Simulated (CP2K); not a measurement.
**CH4GeO (SMILES O=[CH][GeH3]): PM6**

What is the vertical electron affinity of CH4GeO at PM6? 

The results are computed with CP2K 2026.2.

5 further runs of the same task are left out: 1 that didn't finish, 4 set aside as unsound or not needed.

**1. The structure to begin with**

The species is CH4GeO (7 atoms), meant as a singlet with charge 0. SMILES: `O=[CH][GeH3]`. Geometry: a GFN2-xTB relaxation, a rough one for these elements and not checked as a minimum.

Bond lengths: O1–C2 1.197 Å, C2–Ge3 1.992 Å, C2–H4 1.112 Å, Ge3–H5 1.495 Å, Ge3–H6 1.495 Å, Ge3–H7 1.489 Å. Angles: O1–C2–Ge3 124.5°, O1–C2–H4 120.0°, Ge3–C2–H4 115.5°, C2–Ge3–H5 109.6°, C2–Ge3–H6 109.6°, C2–Ge3–H7 112.0°, H5–Ge3–H6 106.1°, H5–Ge3–H7 109.7°, H6–Ge3–H7 109.7°.

**2. Energy and gradient at PM6**

Input file molecule.inp:

```
&FORCE_EVAL
  METHOD QUICKSTEP
  &DFT
    # Quickstep
    &QS
      METHOD PM6
      EPS_DEFAULT 1.0E-10
      &SE
        &COULOMB
          CUTOFF [angstrom] 50
          RC_RANGE [angstrom] 0
        &END COULOMB
        &EXCHANGE
          CUTOFF [angstrom] 50
          RC_RANGE [angstrom] 0
        &END EXCHANGE
      &END SE
    &END QS
    &POISSON
      PERIODIC NONE
      POISSON_SOLVER ANALYTIC
    &END POISSON
    &SCF
      SCF_GUESS ATOMIC
      EPS_SCF 1.0E-06
      MAX_SCF 30
      &OT
        MINIMIZER DIIS
        PRECONDITIONER FULL_ALL
      &END OT
      &OUTER_SCF
        EPS_SCF 1.0E-06
        MAX_SCF 5
      &END OUTER_SCF
    &END SCF
    # extra output
    &PRINT
      &MOMENTS
        PERIODIC F
        REFERENCE COM
        MAX_MOMENT 1
      &END MOMENTS
      &MO_CUBES
        NLUMO 5
        NHOMO -1
        WRITE_CUBE F
      &END MO_CUBES
      &HIRSHFELD OFF
      &END HIRSHFELD
    &END PRINT
  &END DFT
  &SUBSYS
    &CELL
      ABC 11.3 11.7 10.3
      PERIODIC NONE
    &END CELL
    &COORD
      O      0.227590    -2.077290     0.391660
      C     -0.428780    -1.107750     0.140870
      Ge     0.312780     0.726880    -0.088420
      H     -1.530220    -1.197740     0.020010
      H     -0.053710     1.249940    -1.440130
      H     -0.320100     1.652070     0.900550
      H      1.792440     0.753890     0.075460
    &END COORD
    &TOPOLOGY
      &CENTER_COORDINATES
      &END CENTER_COORDINATES
    &END TOPOLOGY
  &END SUBSYS
  # extra output
  &PRINT
    &FORCES ON
    &END FORCES
  &END PRINT
&END FORCE_EVAL
&GLOBAL
  PROJECT_NAME molecule
  RUN_TYPE ENERGY_FORCE
  PRINT_LEVEL MEDIUM
&END GLOBAL
```

Started as:

```sh
$ OMP_NUM_THREADS=1 cp2k.psmp -i molecule.inp > molecule.out 2>&1
```

Output:

```text
CP2K| version string:                                       CP2K version 2026.2
[...]
 GLOBAL| Method name                                                        CP2K
[...]
 GLOBAL| Run type                                                   ENERGY_FORCE
[...]
                             - Atoms:                                          7
[...]
                             - Spherical basis functions:                     16
[...]
 Number of electrons:                                                         18
[...]
     1 OT DIIS     0.15E+00    0.0     0.46336346       -16.5816562302 -1.66E+01
[...]
     7 OT DIIS     0.15E+00    0.0     0.00000068       -20.1094874688 -4.90E-11
  *** SCF run converged in     7 steps ***
  Core-core repulsion energy [eV]:                            767.64352107754439
  Core Hamiltonian energy [eV]:                              -879.83063164902433
  Two-electron integral energy [eV]:                         -870.03974420113116
  Electronic energy [eV]:                                   -1314.85050374958996
  Total energy [eV]:                                         -547.20698267204557
  Atomic reference energy [eV]:                               546.90095520832165
  Heat of formation [kcal/mol]:                                -7.05716152421759
[...]
 SE_DIPOLE| Moment [Debye]          1.43433630      -2.03435729       0.53265569
 SE_DIPOLE| Derivative [a.u.]       0.00000000       0.00000000       0.00000000
 *** WARNING in qs_scf_post_se.F:140 :: Printing of MO cube files not ***
 *** implemented for Semi-Empirical method.                           ***
 ENERGY| Total FORCE_EVAL ( QS ) energy [hartree]            -20.109487468812183
 FORCES| Atomic forces [hartree/bohr]
 FORCES|   Atom     x               y               z               |f|
 FORCES|      1  1.65101869E-03  6.26452103E-04  1.02518045E-04   1.76884564E-03
 FORCES|      2 -2.45796233E-03 -4.28380244E-03  4.39549711E-04   4.95840156E-03
 FORCES|      3 -6.77567732E-03 -3.09775094E-03 -3.34793679E-04   7.45774436E-03
 FORCES|      4  3.13422706E-03  4.10659228E-03 -3.17980436E-04   5.17576960E-03
 FORCES|      5 -4.05770878E-03  1.07091215E-03 -1.45667152E-02   1.51591901E-02
 FORCES|      6 -7.13605618E-03  5.65741953E-03  1.21882774E-02   1.52145917E-02
 FORCES|      7  1.56421589E-02 -4.07982269E-03  2.48914410E-03   1.63559752E-02
 FORCES| Sum     2.56739074E-16  3.05311332E-16 -1.43982049E-16
 FORCES| Total atomic force                                       4.24099979E-16
[...]
```

Wall time 0.76 s (1 thread of Arm Neoverse N1, shared host); peak memory 0.14 GiB.

**3. The doublet anion at the same level**

Input file calc.inp:

```
&GLOBAL
   PROJECT calc
   RUN_TYPE ENERGY_FORCE
   PRINT_LEVEL MEDIUM
&END GLOBAL

&FORCE_EVAL
   METHOD Quickstep
   &DFT
      CHARGE -1
      MULTIPLICITY 2
      LSD T
      &QS
         METHOD PM6
         EPS_DEFAULT 1.0E-10
         &SE
            &COULOMB
               CUTOFF [angstrom] 50
               RC_RANGE [angstrom] 0
            &END COULOMB
            &EXCHANGE
               CUTOFF [angstrom] 50
               RC_RANGE [angstrom] 0
            &END EXCHANGE
         &END SE
      &END QS
      &POISSON
         PERIODIC NONE
         POISSON_SOLVER ANALYTIC
      &END POISSON
      &SCF
         SCF_GUESS ATOMIC
         EPS_SCF 1.0E-06
         MAX_SCF 150
         ADDED_MOS 2
         &DIAGONALIZATION
            ALGORITHM STANDARD
         &END DIAGONALIZATION
         &MIXING
            METHOD DIRECT_P_MIXING
            ALPHA 0.4
         &END MIXING
      &END SCF
      &PRINT
         &MOMENTS
            PERIODIC F
            REFERENCE COM
            MAX_MOMENT 1
         &END MOMENTS
         &MO ON
            ENERGIES T
            OCCUPATION_NUMBERS T
            NDIGITS 6
            &EACH
               QS_SCF 0
            &END EACH
            ADD_LAST NUMERIC
         &END MO
         &HIRSHFELD OFF
         &END HIRSHFELD
      &END PRINT
   &END DFT
   &SUBSYS
      &CELL
         ABC [angstrom] 11.3 11.7 10.3
         PERIODIC NONE
      &END CELL
      &COORD
         O      0.227590    -2.077290     0.391660
         C     -0.428780    -1.107750     0.140870
         Ge     0.312780     0.726880    -0.088420
         H     -1.530220    -1.197740     0.020010
         H     -0.053710     1.249940    -1.440130
         H     -0.320100     1.652070     0.900550
         H      1.792440     0.753890     0.075460
      &END COORD
      &TOPOLOGY
         &CENTER_COORDINATES
         &END CENTER_COORDINATES
      &END TOPOLOGY
   &END SUBSYS
   &PRINT
      &FORCES ON
      &END FORCES
   &END PRINT
&END FORCE_EVAL
```

Started as:

```sh
$ OMP_NUM_THREADS=1 cp2k.psmp -i calc.inp -o calc.out
```

Output:

```text
CP2K| version string:                                       CP2K version 2026.2
[...]
 GLOBAL| Method name                                                        CP2K
[...]
 GLOBAL| Run type                                                   ENERGY_FORCE
[...]
                             - Atoms:                                          7
[...]
                             - Spherical basis functions:                     16
[...]
 Number of electrons:                                                         10
[...]
     1 P_Mix/Diag. 0.40E+00    0.0     0.42242395       -16.2097253839 -1.62E+01
[...]
    19 DIIS/Diag.  0.45E-06    0.0     0.00000081       -20.1335961490 -9.94E-12
  *** SCF run converged in    19 steps ***
  Core-core repulsion energy [eV]:                            767.64352107754439
  Core Hamiltonian energy [eV]:                              -917.22322233450370
  Two-electron integral energy [eV]:                         -796.56662393463091
  Electronic energy [eV]:                                   -1315.50653430181910
  Total energy [eV]:                                         -547.86301322427482
  Atomic reference energy [eV]:                               546.90095520832165
  Heat of formation [kcal/mol]:                               -22.18558665171046
[...]
 SE_DIPOLE| Moment [Debye]         -0.01357188      -6.52367366       1.14117727
 SE_DIPOLE| Derivative [a.u.]       0.00000000       0.00000000       0.00000000
 ENERGY| Total FORCE_EVAL ( QS ) energy [hartree]            -20.133596149038731
 FORCES| Atomic forces [hartree/bohr]
 FORCES|   Atom     x               y               z               |f|
 FORCES|      1  4.07217298E-02 -4.63628337E-02  1.31490057E-02   6.30925350E-02
 FORCES|      2 -5.90235455E-02  1.80046496E-02 -1.04505102E-02   6.25872151E-02
 FORCES|      3 -2.55784383E-03  1.38015511E-02 -2.76970327E-03   1.43072232E-02
 FORCES|      4  1.74988722E-02  1.42712746E-02 -3.22355931E-04   2.25828191E-02
 FORCES|      5 -3.20084743E-03  6.73573971E-04 -1.25802874E-02   1.29985675E-02
 FORCES|      6 -5.88338689E-03  4.65748868E-03  1.06836059E-02   1.30554922E-02
 FORCES|      7  1.24450217E-02 -5.04570420E-03  2.29024516E-03   1.36228821E-02
 FORCES| Sum     4.78783679E-16  6.52256027E-16  1.21430643E-17
 FORCES| Total atomic force                                       8.09208991E-16
[...]
```

Wall time 0.42 s (1 thread of Arm Neoverse N1, shared host); peak memory 0.14 GiB.

**4. Summary of results**

At PM6:

| quantity | value |
| --- | --- |
| singlet CH4GeO: total energy | -20.10949 Eh |
| singlet CH4GeO: dipole moment | 2.55 D |
| singlet CH4GeO: heat of formation at this unrelaxed shape | -7.1 kcal/mol |
| singlet CH4GeO: largest force on an atom | 0.841 eV/Å |
| doublet anion: total energy | -20.13360 Eh |
| doublet anion: HOMO energy (highest over α and β) | -1.21 eV |
| doublet anion: LUMO energy (lowest over α and β) | 6.84 eV |
| doublet anion: heat of formation at this unrelaxed shape | -22.2 kcal/mol |
| doublet anion: largest force on an atom | 3.244 eV/Å |
| vertical electron affinity (to the doublet anion) | 0.656 eV |

**Reading.** At fixed nuclei the extra electron is bound by 0.66 eV (15.1 kcal/mol). The largest force (singlet CH4GeO) is 0.84 eV/Å: the shape isn't a stationary point for this species at this level. A minimal valence basis can't be trusted even for the sign of an electron affinity.
